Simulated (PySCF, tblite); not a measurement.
# C5H7Cl2Ga: geometry, infrared bands and NMR shifts

Wanted: the infrared bands and NMR shifts of C5H7Cl2Ga (`C=CC(=C)[CH2][Ga]([Cl])[Cl]`), by calculation.

Programs: tblite 0.8.0 and PySCF 2.14.0, with density-fitted response routines of our own. Each step states its level of theory. These are calculated values for one molecule in the gas phase, unless marked as measured. Atoms count from 0, in the outputs and in this text.

### 1 The molecule as given

15 atoms, charge 0, multiplicity 1; geometry from: force field or distance geometry start.

Bonds of the start (Å): C0–C1 1.31, C1–C2 1.47, C2–C3 1.33, C2–C4 1.47, C4–Ga5 1.91, Ga5–Cl6 2.19, Ga5–Cl7 2.47, C0–H8 1.09, C0–H9 1.07, C1–H10 1.10, C3–H11 1.08, C3–H12 1.08, C4–H13 1.11, C4–H14 1.13.

### 2 Optimising the geometry with GFN2-xTB

What the job is given:

```
{"job": {"kind": "relax", "xc": "GFN2-xTB", "basis": "xTB"}, "charge": 0, "multiplicity": 1}
C     -1.743600     1.003500    -0.673000
C     -1.348100     0.834500     0.564900
C     -0.208900    -0.061600     0.813300
C      0.164800    -0.202100     2.080700
C      0.505900    -0.785700    -0.250100
Ga     1.454900    -0.100500    -1.765500
Cl     2.964200     1.488200    -1.779200
Cl     2.144600    -2.281900    -2.693400
H     -2.582500     1.651100    -0.935400
H     -1.270000     0.504700    -1.490500
H     -1.855200     1.347700     1.400400
H     -0.339500     0.298100     2.900000
H      0.989400    -0.857200     2.314000
H      1.331200    -1.338600     0.244900
H     -0.211500    -1.492300    -0.752900
```

Launch:

```console
$ OMP_NUM_THREADS=1 python probes_run.py task.json out
```

One launch serves the whole session: the jobs run in the order shown.

Standard output:

```text
step      E/eV     max force
  0    -669.45286    3.073
  1    -669.74008    2.057
  2    -669.99744    1.295
  3    -670.09931    0.994
  4    -670.15829    0.882
  5    -670.21280    0.759
  6    -670.23804    0.610
  7    -670.26489    0.761
  8    -670.31018    1.042
  9    -670.35120    0.846
 10    -670.38207    0.421
 11    -670.40758    0.397
 12    -670.43335    0.496
 13    -670.45291    0.461
 14    -670.46641    0.253
 15    -670.47541    0.238
 16    -670.48412    0.235
 17    -670.49306    0.285
 18    -670.50000    0.194
 19    -670.50526    0.183
 20    -670.51080    0.211
 21    -670.51729    0.283
 22    -670.52337    0.244
 23    -670.52821    0.174
 24    -670.53274    0.197
 25    -670.53801    0.195
 26    -670.54336    0.218
 27    -670.54765    0.158
 28    -670.55118    0.168
 29    -670.55530    0.215
 30    -670.56090    0.231
 31    -670.56716    0.204
 32    -670.57288    0.216
 33    -670.57812    0.190
 34    -670.58361    0.217
 35    -670.59061    0.287
 36    -670.59898    0.256
 37    -670.60711    0.205
 38    -670.61332    0.192
 39    -670.61780    0.165
 40    -670.62151    0.151
 41    -670.62491    0.155
 42    -670.62711    0.109
 43    -670.62947    0.129
 44    -670.63234    0.146
 45    -670.63526    0.128
 46    -670.63765    0.135
 47    -670.63943    0.101
 48    -670.64100    0.117
 49    -670.64255    0.105
 50    -670.64377    0.082
 51    -670.64457    0.069
 52    -670.64522    0.062
 53    -670.64601    0.058
 54    -670.64682    0.067
 55    -670.64760    0.072
 56    -670.64848    0.084
 57    -670.64973    0.092
 58    -670.65149    0.102
 59    -670.65332    0.102
 60    -670.65472    0.078
 61    -670.65577    0.064
 62    -670.65665    0.066
 63    -670.65753    0.064
 64    -670.65835    0.049
 65    -670.65900    0.057
 66    -670.65959    0.050
 67    -670.66029    0.076
 68    -670.66123    0.085
 69    -670.66245    0.107
 70    -670.66391    0.129
 71    -670.66583    0.107
 72    -670.66767    0.112
 73    -670.66939    0.098
 74    -670.67043    0.064
 75    -670.67120    0.070
 76    -670.67181    0.062
 77    -670.67242    0.051
 78    -670.67278    0.040
 79    -670.67305    0.043
 80    -670.67336    0.046
 81    -670.67382    0.046
 82    -670.67423    0.045
 83    -670.67455    0.036
 84    -670.67481    0.035
 85    -670.67510    0.036
 86    -670.67536    0.037
 87    -670.67557    0.037
 88    -670.67575    0.039
 89    -670.67601    0.047
 90    -670.67639    0.051
 91    -670.67682    0.041
 92    -670.67717    0.048
 93    -670.67743    0.049
 94    -670.67770    0.048
 95    -670.67814    0.054
 96    -670.67875    0.061
 97    -670.67938    0.059
 98    -670.67990    0.059
 99    -670.68036    0.067
100    -670.68084    0.060
101    -670.68141    0.055
102    -670.68196    0.048
103    -670.68227    0.042
104    -670.68264    0.042
105    -670.68294    0.031
106    -670.68313    0.028
107    -670.68323    0.036
108    -670.68329    0.022
109    -670.68335    0.016
110    -670.68341    0.015
111    -670.68345    0.013
112    -670.68347    0.013
113    -670.68349    0.013
114    -670.68352    0.015
115    -670.68354    0.014
116    -670.68355    0.007
```

The steps of the relaxation: (not every step is listed)

| step | energy from step 0 (eV) | largest force (eV/Å) |
| --- | --- | --- |
| 0 | 0.0000 | 3.0725 |
| 1 | -0.2872 | 2.0571 |
| 2 | -0.5446 | 1.2952 |
| 3 | -0.6464 | 0.9935 |
| 4 | -0.7054 | 0.8822 |
| 5 | -0.7599 | 0.7591 |
| 6 | -0.7852 | 0.6101 |
| 7 | -0.8120 | 0.7613 |
| 8 | -0.8573 | 1.0418 |
| 18 | -1.0471 | 0.1945 |
| 28 | -1.0983 | 0.1683 |
| 38 | -1.1605 | 0.1919 |
| 48 | -1.1881 | 0.1172 |
| 58 | -1.1986 | 0.1021 |
| 68 | -1.2084 | 0.0851 |
| 78 | -1.2199 | 0.0400 |
| 88 | -1.2229 | 0.0385 |
| 98 | -1.2270 | 0.0592 |
| 108 | -1.2304 | 0.0218 |
| 111 | -1.2306 | 0.0132 |
| 112 | -1.2306 | 0.0131 |
| 113 | -1.2306 | 0.0127 |
| 114 | -1.2307 | 0.0154 |
| 115 | -1.2307 | 0.0139 |
| 116 | -1.2307 | 0.0066 |

Close pairs (by a distance rule), those that changed most:

| bond | before (Å) | after (Å) | change (Å) |
| --- | --- | --- | --- |
| Ga5–Cl7 | 2.469 | 2.108 | -0.360 |
| C4–Ga5 | 1.915 | 2.076 | +0.161 |
| Ga5–Cl6 | 2.191 | 2.102 | -0.090 |
| C4–H14 | 1.126 | 1.095 | -0.030 |
| C1–H10 | 1.104 | 1.083 | -0.021 |
| C0–C1 | 1.310 | 1.332 | +0.021 |
| C4–H13 | 1.110 | 1.092 | -0.018 |
| C0–H9 | 1.068 | 1.086 | +0.017 |

The next job starts from the end point, and lists it.

### 3 Harmonic vibrations with GFN2-xTB

What the job is given:

```
{"job": {"kind": "ir", "xc": "GFN2-xTB", "basis": "xTB"}, "charge": 0, "multiplicity": 1}
C     -1.480808     0.810767    -0.942394
C     -1.045225     0.815164     0.315889
C     -0.146955    -0.172586     0.904043
C      0.192817    -0.084154     2.194385
C      0.428818    -1.213807     0.011509
Ga     1.422816    -0.197966    -1.501560
Cl     2.489619     1.572031    -1.119878
Cl     1.481007    -0.934963    -3.476061
H     -2.122658     1.592132    -1.314213
H     -1.283268    -0.000641    -1.636007
H     -1.340392     1.618557     0.978827
H     -0.217361     0.678375     2.834911
H      0.875268    -0.780229     2.652075
H      1.086180    -1.887806     0.564730
H     -0.344273    -1.806885    -0.488167
```

Standard output:

```text
mode    cm-1     km/mol
  1      31.6      0.03
  2      47.8      1.09
  3      64.6      0.32
  4     103.4      9.80
  5     105.5      5.36
  6     133.0      6.62
  7     170.1      0.33
  8     292.5      0.98
  9     330.2     11.35
 10     372.6     34.31
 11     376.7     60.21
 12     409.5      1.82
 13     503.2     10.12
 14     518.7      8.14
 15     651.0      7.37
 16     692.2     46.35
 17     734.6      0.09
 18     828.9      1.28
 19     877.3     54.79
 20     886.2      2.29
 21     955.2      1.97
 22     986.1     22.28
 23    1003.7      9.87
 24    1052.3      9.51
 25    1094.9      8.11
 26    1276.0      0.34
 27    1285.0      9.53
 28    1393.3      2.21
 29    1398.0      3.76
 30    1428.1      1.57
 31    1640.9      2.51
 32    1649.6      4.61
 33    2905.8     13.27
 34    2952.1     11.09
 35    2995.9     48.29
 36    3056.6     25.04
 37    3102.4      8.22
 38    3115.0     16.98
 39    3131.7     24.90
```

Which atoms move in the most intense modes:

| cm⁻¹ | km/mol | atoms |
| --- | --- | --- |
| 373 | 34.3 | Ga5 24 %, Cl7 19 %, C2 12 %, C3 12 % |
| 377 | 60.2 | Ga5 40 %, Cl6 37 %, Cl7 18 % |
| 692 | 46.4 | H14 37 %, H13 24 %, C4 22 % |
| 877 | 54.8 | H8 35 %, H11 15 %, C0 14 %, H12 12 % |
| 986 | 22.3 | H10 60 %, H9 29 % |
| 2996 | 48.3 | H9 92 % |
| 3057 | 25.0 | H10 91 % |
| 3132 | 24.9 | H12 48 %, H11 41 % |

### 4 Nuclear shieldings: PBE0/pcSseg-1

Same as in step 3 but for these lines:

```diff
@@ -1,2 +1,2 @@
-{"job": {"kind": "ir", "xc": "GFN2-xTB", "basis": "xTB"}, "charge": 0, "multiplicity": 1}
+{"job": {"kind": "nmr", "xc": "PBE0", "basis": "pcSseg-1"}, "charge": 0, "multiplicity": 1}
 C     -1.480808     0.810767    -0.942394
```

Level: GIAO PBE0/pcSseg-1 NMR shielding, non-relativistic, gas phase.

Standard output:

```text
coarse grid: 63256 points
cycle   1  E = -3038.8791291462  dE =  3.382e-01  |g| = 1.103e+00  |ddm| = 3.804e+00
cycle   2  E = -3038.7610186242  dE =  1.181e-01  |g| = 1.406e+00  |ddm| = 1.723e+00
cycle   3  E = -3039.0178582130  dE = -2.568e-01  |g| = 1.131e-01  |ddm| = 1.150e+00
cycle   4  E = -3039.0194715438  dE = -1.613e-03  |g| = 7.232e-02  |ddm| = 1.836e-01
cycle   5  E = -3039.0208608371  dE = -1.389e-03  |g| = 1.824e-02  |ddm| = 7.734e-02
cycle   6  E = -3039.0209476161  dE = -8.678e-05  |g| = 2.633e-03  |ddm| = 1.802e-02
cycle   7  E = -3039.0209491780  dE = -1.562e-06  |g| = 1.074e-03  |ddm| = 3.321e-03
final grid: 130432 points
cycle   8  E = -3039.0208433880  dE =  1.302e-07  |g| = 1.406e-03  |ddm| = 2.964e-03
cycle   9  E = -3039.0208427044  dE =  6.836e-07  |g| = 2.176e-03  |ddm| = 2.886e-03
cycle  10  E = -3039.0208438568  dE = -1.152e-06  |g| = 2.581e-04  |ddm| = 1.807e-03
cycle  11  E = -3039.0208438738  dE = -1.701e-08  |g| = 2.772e-05  |ddm| = 2.744e-04
cycle  12  E = -3039.0208438740  dE = -1.814e-10  |g| = 6.836e-06  |ddm| = 3.104e-05
converged SCF energy = -3039.0208438740

GIAO shielding tensors (ppm)
atom      isotropic    diamagn.    paramagn.     s11        s22        s33       span
  0 C       70.038     257.790    -187.753    -30.218     70.369    169.962    200.181
  1 C       32.137     254.643    -222.506    -81.548     30.092    147.867    229.415
  2 C       36.953     260.836    -223.883    -77.655     25.131    163.383    241.037
  3 C       57.066     252.155    -195.089    -42.023     69.171    144.049    186.072
  4 C      151.384     251.724    -100.339    128.427    152.549    173.177     44.750
  5 Ga    1319.214    2639.731   -1320.517   1165.386   1326.143   1466.112    300.726
  6 Cl     891.079    1149.197    -258.117    696.424    971.361   1005.453    309.029
  7 Cl     848.890    1148.270    -299.380    651.200    905.168    990.303    339.102
  8 H       26.243      29.580      -3.337     23.804     26.091     28.834      5.030
  9 H       26.294      32.855      -6.562     21.985     25.629     31.267      9.282
 10 H       24.575      32.744      -8.169     21.807     24.885     27.034      5.227
 11 H       26.137      31.174      -5.036     22.898     25.019     30.495      7.597
 12 H       26.039      31.099      -5.060     22.395     24.768     30.954      8.559
 13 H       29.065      31.175      -2.110     25.007     27.882     34.305      9.298
 14 H       29.194      30.879      -1.685     25.371     27.391     34.821      9.450
```

Run time: 42 s. Hardware: 1 thread of Arm Neoverse V2, shared host; peak memory 1 GiB.

The references, computed at this level on geometries of the same kind, shield at (ppm): ¹H TMS 31.72, ¹³C TMS 186.9, ³⁵Cl HCl 950. Their shielding less the atom's gives the shift. The references are single molecules in the gas phase. Atoms listed in one row are averaged.

| atoms | environment | σ (ppm) | δ (ppm) |
| --- | --- | --- | --- |
| C1 | alkene CH | 32.1 | 154.8 |
| C2 | fully substituted alkene carbon | 37.0 | 150.0 |
| C3 | terminal =CH2 carbon | 57.1 | 129.9 |
| C0 | terminal =CH2 carbon | 70.0 | 116.9 |
| C4 | allylic sp3 CH2 bonded to Ga | 151.4 | 35.5 |
| H10 | hydrogen on an alkene CH | 24.58 | 7.14 |
| H12 | hydrogen on a terminal =CH2 carbon | 26.04 | 5.68 |
| H11 | hydrogen on a terminal =CH2 carbon | 26.14 | 5.58 |
| H8 | hydrogen on a terminal =CH2 carbon | 26.24 | 5.47 |
| H9 | hydrogen on a terminal =CH2 carbon | 26.29 | 5.42 |
| H13, H14 | hydrogen on an allylic sp3 CH2 bonded to Ga | 29.13 | 2.59 |
| Ga5 | Ga bonded to C, 2 Cl | 1319 | – |
| Cl6, Cl7 | chlorine bonded to Ga | 870 | 80 |

Charges from the same density, by scheme (e):

| atoms | Mulliken | IAO | Hirshfeld | ESP fit |
| --- | --- | --- | --- | --- |
| C0 | -0.18 | -0.32 | -0.09 | -0.39 |
| C1 | -0.11 | -0.12 | -0.03 | -0.18 |
| C2 | -0.37 | 0.02 | 0.00 | 0.28 |
| C3 | -0.02 | -0.31 | -0.09 | -0.62 |
| C4 | -0.44 | -0.52 | -0.16 | -0.36 |
| Ga5 | 0.94 | 0.75 | 0.45 | 0.56 |
| Cl6, Cl7 | -0.37 | -0.30 | -0.20 | -0.26 |

Mayer bond orders: C0–C1 1.87, C1–C2 1.08, C2–C3 1.89, C2–C4 1.04, C4–Ga5 0.86, Ga5–Cl6 0.97, Ga5–Cl7 0.95.

### 5 Summary of results

```
                                                                quantity                                   value
                               strongest single infrared mode (GFN2-xTB)                     377 cm⁻¹, 60 km/mol
                                            zero-point energy (GFN2-xTB)                           63.7 kcal/mol
                                  ¹³C shifts against TMS (PBE0/pcSseg-1)    154.8, 150.0, 129.9, 116.9, 35.5 ppm
  ¹H shifts against TMS (PBE0/pcSseg-1, means over atoms taken as alike)  7.14, 5.68, 5.58, 5.47, 5.42, 2.59 ppm
³⁵Cl shifts against HCl (PBE0/pcSseg-1, means over atoms taken as alike)                                  80 ppm
                                        shieldings of Ga (PBE0/pcSseg-1)                          Ga5 1319.2 ppm
```

**Reading.** Relaxing lowered the energy by 1.231 eV in 116 steps; the close pair that moved most is Ga5–Cl7, from 2.469 to 2.108 Å. No mode is imaginary among the 39: a minimum at this level. The strongest single mode, at 377 cm⁻¹, moves mainly Ga5 and Cl6. GFN2-xTB is a fitted tight-binding method: band positions and strengths are rough. Its intensities can rank the bands wrongly. H10 (hydrogen on an alkene CH) lies farthest downfield among hydrogen, at 7.14 ppm; olefinic region. At PBE0/pcSseg-1: The widest tensor belongs to Cl6, Cl7: span 324 ppm, with a paramagnetic part of -279 ppm. Spin-orbit coupling is left out, which matters for shieldings and couplings at and beside the heavy atoms.
